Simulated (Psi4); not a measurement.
**PBE0/6-31G(d) (spherical functions) run of SiPH5O2 (SMILES O[SiH2]OP)**

Aim: the vertical ionisation energy of SiPH5O2 at PBE0/6-31G* (spherical functions), from 2 runs. 

The calculation is run with Psi4 1.11.

1 further run of the same task is left out (set aside as unsound or not needed).

### Step 1. The structure to begin with

SiPH5O2: 9 atoms, total charge 0, spin state singlet. As SMILES, `O[SiH2]OP`. Geometry: relaxed at PBE0-D4/def2-TZVP. This is one conformer, not always the lowest.

Bond lengths: O1–Si2 1.637 Å, Si2–O3 1.648 Å, O3–P4 1.646 Å, O1–H5 0.958 Å, Si2–H6 1.486 Å, Si2–H7 1.473 Å, P4–H8 1.424 Å, P4–H9 1.424 Å. Some angles: O1–Si2–O3 112.6°, Si2–O3–P4 125.8°, O1–Si2–H6 109.8°, O1–Si2–H7 106.9°, O3–Si2–H6 108.4°, O3–Si2–H7 105.8°, Si2–O1–H5 118.2°, O3–P4–H8 98.7°, O3–P4–H9 98.7°, H6–Si2–H7 113.3°.

### Step 2. The energy at PBE0/6-31G(d) (spherical functions)

Contents of input.inp:

```
memory 2200 MB

molecule geom {
  O     -0.307900     1.144300    -1.642900
  Si     0.817700     0.562000    -0.606400
  O      0.302400    -0.778100     0.201800
  P     -0.942200    -0.834900     1.277600
  H     -0.998700     1.706900    -1.290600
  H      1.170600     1.605300     0.391300
  H      1.964500     0.123500    -1.421100
  H     -0.305900    -1.590900     2.302600
  H     -1.612000    -1.984300     0.770600
  symmetry c1
}

set globals {
  basis 6-31G*
  reference rks
  puream true
  e_convergence 1e-09
  d_convergence 1e-08
  scf_type pk
  dft_radial_points 99
  dft_spherical_points 590
}

energy('pbe0')
```

On the command line:

```bash
$ psi4 input.inp input.out -n 1
```

input.out:

```text
[...]
  Running in c1 symmetry.
[...]
  Nuclear repulsion =  233.152845558399036
[...]
  Multiplicity = 1
[...]
  Nalpha       = 25
  Nbeta        = 25
[...]
    Number of basis functions: 74
[...]
   @RKS iter   1:  -783.66214163616564   -2.56303e-01   1.06145e-02 DIIS/ADIIS
[...]
   @RKS iter  11:  -783.90399733911181   -3.29692e-12   5.36901e-09 DIIS
[...]
    Orbital Energies [Eh]
    ---------------------
    Doubly Occupied:
       1A    -77.246866     2A    -66.286846     3A    -19.231707
       4A    -19.225236     5A     -6.643279     6A     -5.364203
       7A     -4.780958     8A     -4.777514     9A     -4.773507
      10A     -3.699362    11A     -3.697951    12A     -3.696431
      13A     -1.050504    14A     -1.031198    15A     -0.669299
      16A     -0.579496    17A     -0.502396    18A     -0.462352
      19A     -0.444762    20A     -0.420786    21A     -0.385607
      22A     -0.358443    23A     -0.336646    24A     -0.320319
      25A     -0.264188
[...]
  @RKS Final Energy:  -783.90399733911181
   => Energetics <=
    Nuclear Repulsion Energy =            233.1528455583990365
    One-Electron Energy =               -1547.8477375339048194
    Two-Electron Energy =                 578.3922585759377171
    DFT Exchange-Correlation Energy =     -47.6013639395437806
    Empirical Dispersion Energy =           0.0000000000000000
    VV10 Nonlocal Energy =                  0.0000000000000000
    Total Energy =                       -783.9039973391118110
[...]
 Multipole Moments:
 ------------------------------------------------------------------------------------
     Multipole            Electronic (a.u.)      Nuclear  (a.u.)        Total (a.u.)
 ------------------------------------------------------------------------------------
 L = 1.  Multiply by 2.5417464519 to convert [e a0] to [Debye]
 Dipole X            :         -1.6708938            1.3339041           -0.3369897
 Dipole Y            :         -0.5821556            0.8263463            0.2441907
 Dipole Z            :          0.9327907           -0.5023799            0.4304108
 Magnitude           :                                                    0.5987024
[...]
```

It took 19 s on 1 thread of Intel Xeon Platinum 8259CL at 2.50GHz (Skylake/Cascade Lake), shared host; peak memory 1.2 GiB.

### Step 3. The doublet cation at the same level

Contents of run.py:

```python
import psi4

psi4.set_memory(2200000000)
psi4.set_num_threads(1)
psi4.set_output_file('psi4.out', False)

geom = psi4.geometry("""
1 2
O     -0.307900     1.144300    -1.642900
Si     0.817700     0.562000    -0.606400
O      0.302400    -0.778100     0.201800
P     -0.942200    -0.834900     1.277600
H     -0.998700     1.706900    -1.290600
H      1.170600     1.605300     0.391300
H      1.964500     0.123500    -1.421100
H     -0.305900    -1.590900     2.302600
H     -1.612000    -1.984300     0.770600
units angstrom
symmetry c1
no_reorient
no_com
""")

psi4.set_options({
    'reference': 'uks',
    'puream': True,
    'e_convergence': 1e-09,
    'd_convergence': 1e-08,
    'scf_type': 'pk',
    'dft_radial_points': 99,
    'dft_spherical_points': 590,
    'maxiter': 100,
})

e_tot, wfn = psi4.energy('pbe0/6-31G*', molecule=geom, return_wfn=True)
print('E =', round(e_tot, 9))
```

On the command line:

```bash
$ python run.py
```

psi4.out:

```text
[...]
  Running in c1 symmetry.
[...]
  Nuclear repulsion =  233.152845558399036
[...]
  Multiplicity = 2
[...]
  Nalpha       = 25
  Nbeta        = 24
[...]
    Number of basis functions: 74
[...]
   @UKS iter   1:  -783.31082919731443    9.50099e-02   1.03211e-02 DIIS/ADIIS
[...]
   @UKS iter  17:  -783.55322598060889   -3.18323e-12   6.78576e-09 DIIS
[...]
   @S^2 Observed:                7.544201345E-01
[...]
    Orbital Energies [Eh]
    ---------------------
    Alpha Occupied:
       1A    -77.552996     2A    -66.475684     3A    -19.516083
       4A    -19.398086     5A     -6.947402     6A     -5.555117
       7A     -5.086022     8A     -5.081826     9A     -5.079131
      10A     -3.891365    11A     -3.888103    12A     -3.886230
      13A     -1.318382    14A     -1.208988    15A     -0.941456
      16A     -0.785540    17A     -0.730313    18A     -0.717966
      19A     -0.702857    20A     -0.633741    21A     -0.595450
      22A     -0.576064    23A     -0.558146    24A     -0.521646
      25A     -0.509914
    Alpha Virtual:
[...]
  @UKS Final Energy:  -783.55322598060889
   => Energetics <=
    Nuclear Repulsion Energy =            233.1528455583990365
    One-Electron Energy =               -1536.2459286763316868
    Two-Electron Energy =                 566.8831106565460232
    DFT Exchange-Correlation Energy =     -47.3432535192223369
    Empirical Dispersion Energy =           0.0000000000000000
    VV10 Nonlocal Energy =                  0.0000000000000000
    Total Energy =                       -783.5532259806088859
[...]
 Multipole Moments:
 ------------------------------------------------------------------------------------
     Multipole            Electronic (a.u.)      Nuclear  (a.u.)        Total (a.u.)
 ------------------------------------------------------------------------------------
 L = 1.  Multiply by 2.5417464519 to convert [e a0] to [Debye]
 Dipole X            :          3.4413584           -4.7445354           -1.3031770
 Dipole Y            :          2.8475432           -3.5250951           -0.6775519
 Dipole Z            :          2.1534427           -0.1919962            1.9614465
 Magnitude           :                                                    2.4504325
[...]
```

Standard output:

```text
E = -783.553225981
```

Wall time 39 s (1 thread of Intel Xeon Platinum 8259CL at 2.50GHz (Skylake/Cascade Lake), shared host); peak memory 1.2 GiB.

### Step 4. Outcome

Level: PBE0/6-31G* (spherical functions).

| quantity | value |
| --- | --- |
| singlet SiPH5O2: total energy | -783.90400 Eh |
| singlet SiPH5O2: dipole moment | 1.52 D |
| singlet SiPH5O2: HOMO energy | -7.19 eV |
| singlet SiPH5O2: LUMO energy | 0.02 eV |
| singlet SiPH5O2: HOMO–LUMO gap | 7.21 eV |
| doublet cation: total energy | -783.55323 Eh |
| doublet cation: HOMO energy (highest over α and β) | -13.75 eV |
| doublet cation: LUMO energy (lowest over α and β) | -11.80 eV |
| doublet cation: ⟨S²⟩ | 0.754 |
| vertical ionisation energy (to the doublet cation) | 9.545 eV |

**Reading.** Removing an electron at fixed nuclei costs 9.54 eV (220 kcal/mol). The negative HOMO energy of the first species, 7.19 eV, lies 2.36 eV below that difference.
